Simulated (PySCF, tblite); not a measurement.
# C₉H₁₅B: Lewis adducts, part 2 of 3

tblite 0.8.0 and PySCF 2.14.0. Atoms count from 0. The steps go on from the part before.

## (10) Optimising the geometry with GFN2-xTB

This step treats C₉H₁₅BF−, `F[B-]12C[C@H]3C[C@@H](C1)C[C@@H](C2)C3`.

What the job is given:

```
{"job": {"kind": "relax", "xc": "GFN2-xTB", "basis": "xTB"}, "charge": -1, "multiplicity": 1}
C     -0.293500     1.462200    -1.218800
B     -0.253000    -0.074200    -1.452700
C      1.193300    -0.751800    -1.329900
C      1.363000    -0.603900     0.194900
C      1.321700     0.853700     0.643400
C     -0.055100     1.479000     0.320300
C     -1.138800     0.696900     1.047000
C     -1.112100    -0.777600     0.650800
C     -1.438400    -0.928000    -0.880700
C      0.246800    -1.390100     0.950500
H      0.467900     2.046500    -1.729100
H     -1.296200     1.925200    -1.418500
H      1.975100    -0.198500    -1.827800
H      1.229200    -1.808600    -1.629100
H      2.337200    -1.029100     0.493300
H      1.531000     0.943700     1.732800
H      2.119000     1.424500     0.111700
H     -0.056500     2.514000     0.682000
H     -2.129500     1.137400     0.850500
H     -0.978700     0.774000     2.157200
H     -1.896700    -1.319600     1.229300
H     -2.448300    -0.494300    -1.079100
H     -1.436800    -1.971600    -1.136800
H      0.428200    -1.374000     2.027700
H      0.278100    -2.440700     0.650800
F     -0.538200    -0.012200    -2.874200
```

What it wrote:

```text
step      E/eV     max force
  0    -901.99308    4.238
  1    -902.56058    2.416
  2    -902.82488    1.550
  3    -902.93807    0.955
  4    -903.01286    0.515
  5    -903.03812    0.260
  6    -903.05240    0.257
  7    -903.06099    0.214
  8    -903.06673    0.157
  9    -903.06935    0.118
 10    -903.07095    0.094
 11    -903.07237    0.091
 12    -903.07358    0.067
 13    -903.07426    0.044
 14    -903.07453    0.031
 15    -903.07465    0.019
 16    -903.07472    0.018
 17    -903.07477    0.017
 18    -903.07482    0.016
 19    -903.07486    0.011
 20    -903.07489    0.011
 21    -903.07491    0.009
```

Relaxation path:

| step | energy from step 0 (eV) | largest force (eV/Å) |
| --- | --- | --- |
| 0 | 0.0000 | 4.2377 |
| 1 | -0.5675 | 2.4157 |
| 2 | -0.8318 | 1.5500 |
| 3 | -0.9450 | 0.9547 |
| 4 | -1.0198 | 0.5154 |
| 5 | -1.0450 | 0.2596 |
| 6 | -1.0593 | 0.2573 |
| 7 | -1.0679 | 0.2142 |
| 8 | -1.0737 | 0.1571 |
| 9 | -1.0763 | 0.1176 |
| 10 | -1.0779 | 0.0943 |
| 11 | -1.0793 | 0.0907 |
| 12 | -1.0805 | 0.0672 |
| 13 | -1.0812 | 0.0440 |
| 14 | -1.0815 | 0.0307 |
| 15 | -1.0816 | 0.0188 |
| 16 | -1.0816 | 0.0181 |
| 17 | -1.0817 | 0.0174 |
| 18 | -1.0817 | 0.0162 |
| 19 | -1.0818 | 0.0106 |
| 20 | -1.0818 | 0.0110 |
| 21 | -1.0818 | 0.0087 |

Close pairs (by a distance rule), those that changed most:

| bond | before (Å) | after (Å) | change (Å) |
| --- | --- | --- | --- |
| C0–B1 | 1.555 | 1.643 | +0.088 |
| B1–C8 | 1.569 | 1.643 | +0.074 |
| C7–C8 | 1.573 | 1.527 | -0.046 |
| B1–C2 | 1.602 | 1.643 | +0.041 |
| C3–C9 | 1.560 | 1.529 | -0.032 |
| C0–C5 | 1.558 | 1.527 | -0.030 |
| C0–H11 | 1.122 | 1.096 | -0.026 |
| C6–H19 | 1.124 | 1.099 | -0.025 |

The final coordinates are the input of the step that follows.

## (11) Vibrational analysis with GFN2-xTB

What the job is given:

```
{"job": {"kind": "ir", "xc": "GFN2-xTB", "basis": "xTB"}, "charge": -1, "multiplicity": 1}
C     -0.305598     1.478397    -1.166931
B     -0.291037    -0.080865    -1.683708
C      1.169844    -0.726633    -1.300139
C      1.355499    -0.610109     0.211555
C      1.317844     0.856216     0.642224
C     -0.044111     1.480267     0.337884
C     -1.132290     0.692106     1.066915
C     -1.120419    -0.776560     0.642677
C     -1.438501    -0.905113    -0.845721
C      0.253429    -1.374946     0.944731
H      0.460399     2.086459    -1.661827
H     -1.264789     1.971786    -1.361569
H      1.997183    -0.210928    -1.801079
H      1.244934    -1.781890    -1.587155
H      2.331045    -1.034318     0.516010
H      1.526009     0.930230     1.718964
H      2.098984     1.411793     0.114456
H     -0.045241     2.514846     0.730441
H     -2.110216     1.128624     0.842291
H     -0.976975     0.764321     2.152651
H     -1.872783    -1.316623     1.248202
H     -2.447577    -0.518823    -1.029511
H     -1.461579    -1.968056    -1.112528
H      0.440290    -1.344818     2.027465
H      0.269651    -2.424071     0.634381
F     -0.535259    -0.158328    -3.114997
```

What it wrote:

```text
mode    cm-1     km/mol
  1     215.1      1.47
  2     215.7      1.45
  3     300.5      0.00
  4     333.2      1.60
  5     333.4      1.67
  6     366.6      0.57
  7     366.7      0.58
  8     369.6      5.99
  9     402.8      0.39
 10     403.4      0.39
 11     479.0      2.77
 12     611.0      0.02
 13     611.0      0.02
 14     650.3      3.68
 15     784.0      0.00
 16     815.5      5.17
 17     824.0      2.27
 18     824.5      2.34
 19     834.8    110.76
 20     872.7      0.00
 21     872.9      0.00
 22     937.0      3.22
 23     937.0      3.16
 24     955.6    116.38
 25     984.0     21.58
 26     984.0     21.16
 27     985.4      2.72
 28    1052.6     54.11
 29    1052.7     54.49
 30    1066.2      0.01
 31    1093.7     47.34
 32    1093.7     47.53
 33    1117.0      0.00
 34    1129.9      5.05
 35    1162.0     13.65
 36    1162.4     13.94
 37    1165.9      0.01
 38    1198.1      9.99
 39    1198.4     10.16
 40    1272.5     52.45
 41    1278.9      0.45
 42    1278.9      0.45
 43    1301.3      0.00
 44    1324.9      3.36
 45    1325.1      3.39
 46    1349.2     10.60
 47    1351.9      0.02
 48    1361.8      6.84
 49    1361.9      6.93
 50    1370.1      7.03
 51    1370.4      7.18
 52    1490.4      2.33
 53    1490.5      2.34
 54    1502.9      5.30
 55    1523.1      1.27
 56    1523.2      1.35
 57    1534.1      7.04
 58    2765.0    269.06
 59    2765.4    267.63
 60    2769.6     93.23
 61    2867.2      6.24
 62    2867.3      6.32
 63    2881.3    497.39
 64    2892.4      0.09
 65    2902.1    152.10
 66    2902.3    150.83
 67    2926.8    127.36
 68    2927.1    122.35
 69    2931.6    111.62
 70    2939.6    292.67
 71    2939.9    289.19
 72    2943.1     19.06
ZPE 592.116  H(298)-E 617.117  G(298)-E 509.438 kJ/mol  S 361.16 J/(mol K)
```

The strongest bands and the atoms that carry them (share of the mass-weighted mode):

| cm⁻¹ | km/mol | atoms |
| --- | --- | --- |
| 2765 | 269.1 | H17 65 %, H20 19 % |
| 2765 | 267.6 | H14 50 %, H20 42 % |
| 2881 | 497.4 | H19 30 %, H23 30 %, H15 29 % |
| 2902 | 152.1 | H13 28 %, H12 23 %, H11 19 %, H10 15 % |
| 2902 | 150.8 | H22 31 %, H21 26 %, H10 15 %, H11 10 % |
| 2927 | 127.4 | H12 31 %, H13 31 %, H11 14 %, H10 11 % |
| 2940 | 292.7 | H16 57 %, H18 25 % |
| 2940 | 289.2 | H24 50 %, H18 32 % |

## (12) Optimising the geometry at PBE0-D3(BJ)/ma-def2-SVP

This step treats C9H15BF−, `F[B-]12C[C@H]3C[C@@H](C1)C[C@@H](C2)C3`.

Settings changed since step 11:

```diff
@@ -1,2 +1,2 @@
-{"job": {"kind": "ir", "xc": "GFN2-xTB", "basis": "xTB"}, "charge": -1, "multiplicity": 1}
+{"job": {"xc": "PBE0", "basis": "ma-def2-SVP", "d3": "d3bj", "grid": 1, "kind": "geom"}, "charge": -1, "multiplicity": 1}
 C     -0.305598     1.478397    -1.166931
```

What it wrote:

```text
step   0  E = -475.96246583  max force = 0.007704
step   1  E = -475.96416498  max force = 0.001718
step   2  E = -475.96421175  max force = 0.000240
step   3  E = -475.96422344  max force = 0.000203
optimisation converged
```

Run time: 3 min. Hardware: 1 thread of Intel Xeon Platinum 8488C, shared host; peak memory 1.5 GiB.

Step by step:

| step | energy from step 0 (eV) | largest force component (eV/Å) |
| --- | --- | --- |
| 0 | 0.0000 | 0.3962 |
| 1 | -0.0462 | 0.0883 |
| 2 | -0.0475 | 0.0123 |
| 3 | -0.0478 | 0.0104 |

Distances of close pairs at the start and the end, largest changes first:

| bond | before (Å) | after (Å) | change (Å) |
| --- | --- | --- | --- |
| C8–H21 | 1.096 | 1.109 | +0.013 |
| C0–H11 | 1.096 | 1.109 | +0.013 |
| C2–H12 | 1.096 | 1.109 | +0.013 |
| C0–H10 | 1.096 | 1.109 | +0.013 |
| C2–H13 | 1.096 | 1.109 | +0.013 |
| C8–H22 | 1.096 | 1.109 | +0.013 |
| C9–H24 | 1.094 | 1.105 | +0.011 |
| C6–H18 | 1.094 | 1.105 | +0.011 |

The next job starts from the end point, and lists it.

| at the end point | value |
| --- | --- |
| point group (found at 0.08 Å tolerance) | C3v |
| rotational constants (GHz, main isotopes) | 1.623, 1.107, 1.106 |

## (13) Single point (C₉H₁₅BF−): wB97X-D3(BJ)/ma-def2-SVP

Geometry: PBE0-D3(BJ)/ma-def2-SVP.

What the job is given:

```
{"job": {"kind": "sp", "xc": "wB97X", "basis": "ma-def2-SVP", "d3": "d3bj", "grid": 2}, "charge": -1, "multiplicity": 1}
C     -0.305504     1.456217    -1.195396
B     -0.277534    -0.109215    -1.690630
C      1.182448    -0.737095    -1.278635
C      1.365417    -0.601197     0.238370
C      1.309949     0.877203     0.646779
C     -0.055996     1.495528     0.318519
C     -1.145657     0.704941     1.055663
C     -1.129267    -0.775724     0.652589
C     -1.428440    -0.919245    -0.845291
C      0.252899    -1.360348     0.974259
H      0.468440     2.053467    -1.718557
H     -1.281015     1.930032    -1.426438
H      2.003684    -0.209811    -1.804909
H      1.251614    -1.804187    -1.571618
H      2.341587    -1.013999     0.568956
H      1.513733     0.973671     1.731928
H      2.105576     1.436634     0.121579
H     -0.064754     2.536461     0.704411
H     -2.136437     1.139898     0.829767
H     -0.998006     0.796036     2.150364
H     -1.881640    -1.309745     1.270099
H     -2.438505    -0.518626    -1.065926
H     -1.445061    -1.992234    -1.124032
H      0.431587    -1.320112     2.067340
H      0.279569    -2.426973     0.685302
F     -0.507641    -0.216246    -3.129836
```

What it wrote:

```text
coarse grid: 21248 points
cycle   1  E = -476.5576338468  dE =  2.031e+00  |g| = 6.632e-01  |ddm| = 1.408e+01
cycle   2  E = -476.5955253172  dE = -3.789e-02  |g| = 6.625e-01  |ddm| = 6.782e+00
cycle   3  E = -476.6740812697  dE = -7.856e-02  |g| = 5.873e-02  |ddm| = 4.324e+00
cycle   4  E = -476.6747737943  dE = -6.925e-04  |g| = 3.861e-02  |ddm| = 9.320e-01
cycle   5  E = -476.6751095301  dE = -3.357e-04  |g| = 6.373e-03  |ddm| = 2.382e-01
cycle   6  E = -476.6751188075  dE = -9.277e-06  |g| = 2.353e-03  |ddm| = 5.730e-02
final grid: 204264 points
cycle   7  E = -476.7347803743  dE = -6.012e-05  |g| = 6.027e-03  |ddm| = 4.266e-01
cycle   8  E = -476.7347820278  dE = -1.654e-06  |g| = 5.791e-03  |ddm| = 8.998e-02
cycle   9  E = -476.7347886561  dE = -6.628e-06  |g| = 2.886e-04  |ddm| = 2.142e-02
cycle  10  E = -476.7347886940  dE = -3.787e-08  |g| = 1.261e-04  |ddm| = 1.232e-02
cycle  11  E = -476.7347886977  dE = -3.681e-09  |g| = 4.946e-05  |ddm| = 1.170e-03
converged SCF energy = -476.7347886977
```

Wall time 49 s (1 thread of Intel Xeon Platinum 8488C, shared host); peak memory 1.5 GiB.

## (14) Geometry optimisation with GFN2-xTB

This step treats C₁₀H₁₅BO, `[O+]#C[B-]12C[C@H]3C[C@@H](C1)C[C@@H](C2)C3`.

What the job is given:

```
{"job": {"kind": "relax", "xc": "GFN2-xTB", "basis": "xTB"}, "charge": 0, "multiplicity": 1}
C     -0.293500     1.462200    -1.218800
B     -0.253000    -0.074200    -1.452700
C      1.193300    -0.751800    -1.329900
C      1.363000    -0.603900     0.194900
C      1.321700     0.853700     0.643400
C     -0.055100     1.479000     0.320300
C     -1.138800     0.696900     1.047000
C     -1.112100    -0.777600     0.650800
C     -1.438400    -0.928000    -0.880700
C      0.246800    -1.390100     0.950500
H      0.467900     2.046500    -1.729100
H     -1.296200     1.925200    -1.418500
H      1.975100    -0.198500    -1.827800
H      1.229200    -1.808600    -1.629100
H      2.337200    -1.029100     0.493300
H      1.531000     0.943700     1.732800
H      2.119000     1.424500     0.111700
H     -0.056500     2.514000     0.682000
H     -2.129500     1.137400     0.850500
H     -0.978700     0.774000     2.157200
H     -1.896700    -1.319600     1.229300
H     -2.448300    -0.494300    -1.079100
H     -1.436800    -1.971600    -1.136800
H      0.428200    -1.374000     2.027700
H      0.278100    -2.440700     0.650800
C     -0.569500    -0.003800    -3.039000
O     -0.757000     0.063100    -4.156800
```

What it wrote:

```text
step      E/eV     max force
  0    -934.12058    5.661
  1    -934.67958    3.182
  2    -934.68283    6.073
  3    -934.88596    2.009
  4    -934.90681    0.711
  5    -934.92935    0.725
  6    -934.96302    0.448
  7    -934.96908    0.200
  8    -934.97483    0.184
  9    -934.97745    0.156
 10    -934.97877    0.093
 11    -934.97923    0.052
 12    -934.97951    0.043
 13    -934.97970    0.041
 14    -934.97979    0.021
 15    -934.97984    0.016
 16    -934.97987    0.023
 17    -934.97991    0.025
 18    -934.97994    0.018
 19    -934.97997    0.016
 20    -934.98000    0.014
 21    -934.98004    0.019
 22    -934.98009    0.020
 23    -934.98014    0.015
 24    -934.98020    0.017
 25    -934.98026    0.017
 26    -934.98031    0.018
 27    -934.98036    0.017
 28    -934.98040    0.012
 29    -934.98043    0.014
 30    -934.98047    0.017
 31    -934.98052    0.023
 32    -934.98061    0.026
 33    -934.98071    0.030
 34    -934.98082    0.034
 35    -934.98094    0.029
 36    -934.98109    0.036
 37    -934.98129    0.041
 38    -934.98150    0.029
 39    -934.98169    0.030
 40    -934.98186    0.029
 41    -934.98202    0.037
 42    -934.98214    0.098
 43    -934.98235    0.035
 44    -934.98252    0.032
 45    -934.98281    0.036
 46    -934.98297    0.039
 47    -934.98322    0.038
 48    -934.98335    0.018
 49    -934.98341    0.015
 50    -934.98344    0.013
 51    -934.98347    0.013
 52    -934.98350    0.013
 53    -934.98354    0.013
 54    -934.98356    0.011
 55    -934.98359    0.008
```

Along the way: (not every step is listed)

| step | energy from step 0 (eV) | largest force (eV/Å) |
| --- | --- | --- |
| 0 | 0.0000 | 5.6606 |
| 1 | -0.5590 | 3.1820 |
| 2 | -0.5622 | 6.0732 |
| 3 | -0.7654 | 2.0092 |
| 4 | -0.7862 | 0.7115 |
| 5 | -0.8088 | 0.7251 |
| 6 | -0.8424 | 0.4479 |
| 7 | -0.8485 | 0.2004 |
| 8 | -0.8542 | 0.1839 |
| 12 | -0.8589 | 0.0426 |
| 16 | -0.8593 | 0.0228 |
| 20 | -0.8594 | 0.0139 |
| 24 | -0.8596 | 0.0169 |
| 28 | -0.8598 | 0.0124 |
| 32 | -0.8600 | 0.0258 |
| 36 | -0.8605 | 0.0361 |
| 40 | -0.8613 | 0.0295 |
| 44 | -0.8619 | 0.0318 |
| 48 | -0.8628 | 0.0179 |
| 50 | -0.8629 | 0.0131 |
| 51 | -0.8629 | 0.0130 |
| 52 | -0.8629 | 0.0130 |
| 53 | -0.8630 | 0.0132 |
| 54 | -0.8630 | 0.0112 |
| 55 | -0.8630 | 0.0075 |

Close pairs (by a distance rule), those that changed most:

| bond | before (Å) | after (Å) | change (Å) |
| --- | --- | --- | --- |
| B1–C25 | 1.619 | 1.472 | -0.147 |
| C0–B1 | 1.555 | 1.670 | +0.115 |
| B1–C8 | 1.569 | 1.638 | +0.069 |
| C7–C8 | 1.573 | 1.528 | -0.045 |
| B1–C2 | 1.602 | 1.635 | +0.033 |
| C0–H11 | 1.122 | 1.090 | -0.032 |
| C6–H19 | 1.124 | 1.093 | -0.031 |
| C3–C9 | 1.560 | 1.529 | -0.031 |

The end geometry stands in the next job.

## (15) Harmonic vibrations with GFN2-xTB

What the job is given:

```
{"job": {"kind": "ir", "xc": "GFN2-xTB", "basis": "xTB"}, "charge": 0, "multiplicity": 1}
C     -0.307381     1.459816    -1.210524
B     -0.273731    -0.147407    -1.661453
C      1.185876    -0.776627    -1.279207
C      1.360985    -0.622062     0.230667
C      1.317133     0.856685     0.618318
C     -0.049487     1.461515     0.298236
C     -1.139864     0.687992     1.039238
C     -1.114801    -0.791418     0.652803
C     -1.433826    -0.954189    -0.832618
C      0.259873    -1.378736     0.974672
H      0.463774     2.046261    -1.710475
H     -1.269714     1.930325    -1.413373
H      2.002332    -0.266314    -1.792036
H      1.242853    -1.833095    -1.544053
H      2.333919    -1.035359     0.527211
H      1.516694     0.960591     1.687915
H      2.096453     1.401566     0.080221
H     -0.061892     2.504309     0.643585
H     -2.117974     1.113982     0.803821
H     -0.984841     0.786972     2.116703
H     -1.872393    -1.322745     1.243943
H     -2.432801    -0.564183    -1.033009
H     -1.438715    -2.013933    -1.089815
H      0.438188    -1.316644     2.051289
H      0.284070    -2.434134     0.693425
C     -0.559560     0.025075    -3.095532
O     -0.814757     0.376165    -4.155902
```

What it wrote:

```text
mode    cm-1     km/mol
  1      16.8      0.09
  2      56.9      1.10
  3     249.5      0.17
  4     257.7      0.06
  5     303.5      0.01
  6     339.0      1.36
  7     364.3      0.91
  8     365.2      0.03
  9     399.5      0.27
 10     402.9      0.72
 11     466.6      1.66
 12     503.1     10.00
 13     504.0      0.76
 14     614.4      1.26
 15     619.1      0.29
 16     642.0      0.42
 17     803.7      7.14
 18     817.4      0.06
 19     822.7      0.16
 20     835.5      0.37
 21     872.8      0.65
 22     875.3      0.40
 23     888.6     11.95
 24     923.8      0.02
 25     941.1      1.63
 26     965.2      8.56
 27     971.5      3.40
 28     980.8      6.18
 29    1023.3      2.36
 30    1043.4      1.02
 31    1072.8      0.01
 32    1082.4      2.78
 33    1091.1      0.78
 34    1112.8      0.02
 35    1114.6      0.02
 36    1134.9      0.77
 37    1161.7      0.01
 38    1169.0      1.17
 39    1172.1      0.25
 40    1192.2      0.95
 41    1194.5      0.62
 42    1250.8      4.28
 43    1265.0      9.17
 44    1267.6      4.37
 45    1297.8      0.02
 46    1308.5      2.88
 47    1312.6      0.14
 48    1330.7     49.74
 49    1340.3      0.02
 50    1349.1      0.89
 51    1350.7      1.23
 52    1357.1      3.57
 53    1357.9      4.77
 54    1479.4      1.03
 55    1481.6      0.63
 56    1488.8      6.19
 57    1494.8      0.82
 58    1496.0      0.01
 59    1511.7      0.66
 60    2094.5   1927.58
 61    2881.4     71.43
 62    2888.5     80.09
 63    2890.5     78.23
 64    2953.6      5.20
 65    2953.8      6.52
 66    2961.0    115.12
 67    2969.4      4.01
 68    2971.3      3.44
 69    2972.0     19.50
 70    2974.6     85.11
 71    2975.6    109.71
 72    2978.0    130.86
 73    2989.1    119.27
 74    2989.9     29.11
 75    2990.8    147.54
ZPE 613.337  H(298)-E 641.813  G(298)-E 522.317 kJ/mol  S 400.79 J/(mol K)
```

Which atoms move in the most intense modes:

| cm⁻¹ | km/mol | atoms |
| --- | --- | --- |
| 2094 | 1927.6 | C25 63 %, O26 35 % |
| 2888 | 80.1 | H20 92 % |
| 2961 | 115.1 | H16 17 %, H23 17 %, H18 16 %, H19 15 % |
| 2975 | 85.1 | H24 21 %, H23 17 %, H19 15 %, H15 15 % |
| 2976 | 109.7 | H12 22 %, H21 20 %, H24 19 % |
| 2978 | 130.9 | H11 30 %, H10 29 % |
| 2989 | 119.3 | H13 33 %, H12 29 %, H22 16 %, H21 14 % |
| 2991 | 147.5 | H10 27 %, H11 24 %, H22 23 %, H13 13 % |

## (16) Geometry optimisation at PBE0-D3(BJ)/ma-def2-SVP

This step treats C₁₀H₁₅BO, `[O+]#C[B-]12C[C@H]3C[C@@H](C1)C[C@@H](C2)C3`.

Settings changed since step 15:

```diff
@@ -1,2 +1,2 @@
-{"job": {"kind": "ir", "xc": "GFN2-xTB", "basis": "xTB"}, "charge": 0, "multiplicity": 1}
+{"job": {"xc": "PBE0", "basis": "ma-def2-SVP", "d3": "d3bj", "grid": 1, "kind": "geom"}, "charge": 0, "multiplicity": 1}
 C     -0.307381     1.459816    -1.210524
```

What it wrote:

```text
step   0  E = -489.30324977  max force = 0.038159
step   1  E = -489.30663945  max force = 0.013012
step   2  E = -489.30747842  max force = 0.008191
step   3  E = -489.30776657  max force = 0.000912
step   4  E = -489.30778292  max force = 0.000571
step   5  E = -489.30781077  max force = 0.001009
step   6  E = -489.30782432  max force = 0.001134
step   7  E = -489.30783380  max force = 0.000740
step   8  E = -489.30783532  max force = 0.000223
optimisation converged
```

Run time: 9 min. Hardware: 1 thread of Intel Xeon Platinum 8488C, shared host; peak memory 1.6 GiB.

Step by step:

| step | energy from step 0 (eV) | largest force component (eV/Å) |
| --- | --- | --- |
| 0 | 0.0000 | 1.9622 |
| 1 | -0.0922 | 0.6691 |
| 2 | -0.1151 | 0.4212 |
| 3 | -0.1229 | 0.0469 |
| 4 | -0.1234 | 0.0294 |
| 5 | -0.1241 | 0.0519 |
| 6 | -0.1245 | 0.0583 |
| 7 | -0.1247 | 0.0381 |
| 8 | -0.1248 | 0.0115 |

Close pairs (by a distance rule), those that changed most:

| bond | before (Å) | after (Å) | change (Å) |
| --- | --- | --- | --- |
| B1–C25 | 1.472 | 1.530 | +0.057 |
| C0–B1 | 1.670 | 1.642 | -0.028 |
| C0–H11 | 1.090 | 1.103 | +0.013 |
| C0–H10 | 1.090 | 1.103 | +0.013 |
| C8–H22 | 1.091 | 1.103 | +0.013 |
| C2–H13 | 1.091 | 1.103 | +0.013 |
| C2–H12 | 1.091 | 1.104 | +0.013 |
| C8–H21 | 1.091 | 1.103 | +0.012 |

The end geometry stands in the next job.

| at the end point | value |
| --- | --- |
| point group (found at 0.08 Å tolerance) | C3v |
| rotational constants (GHz, main isotopes) | 1.607, 0.801, 0.801 |
| dipole moment (D) | 0.74 |

(Continued in part 3 of 3.)
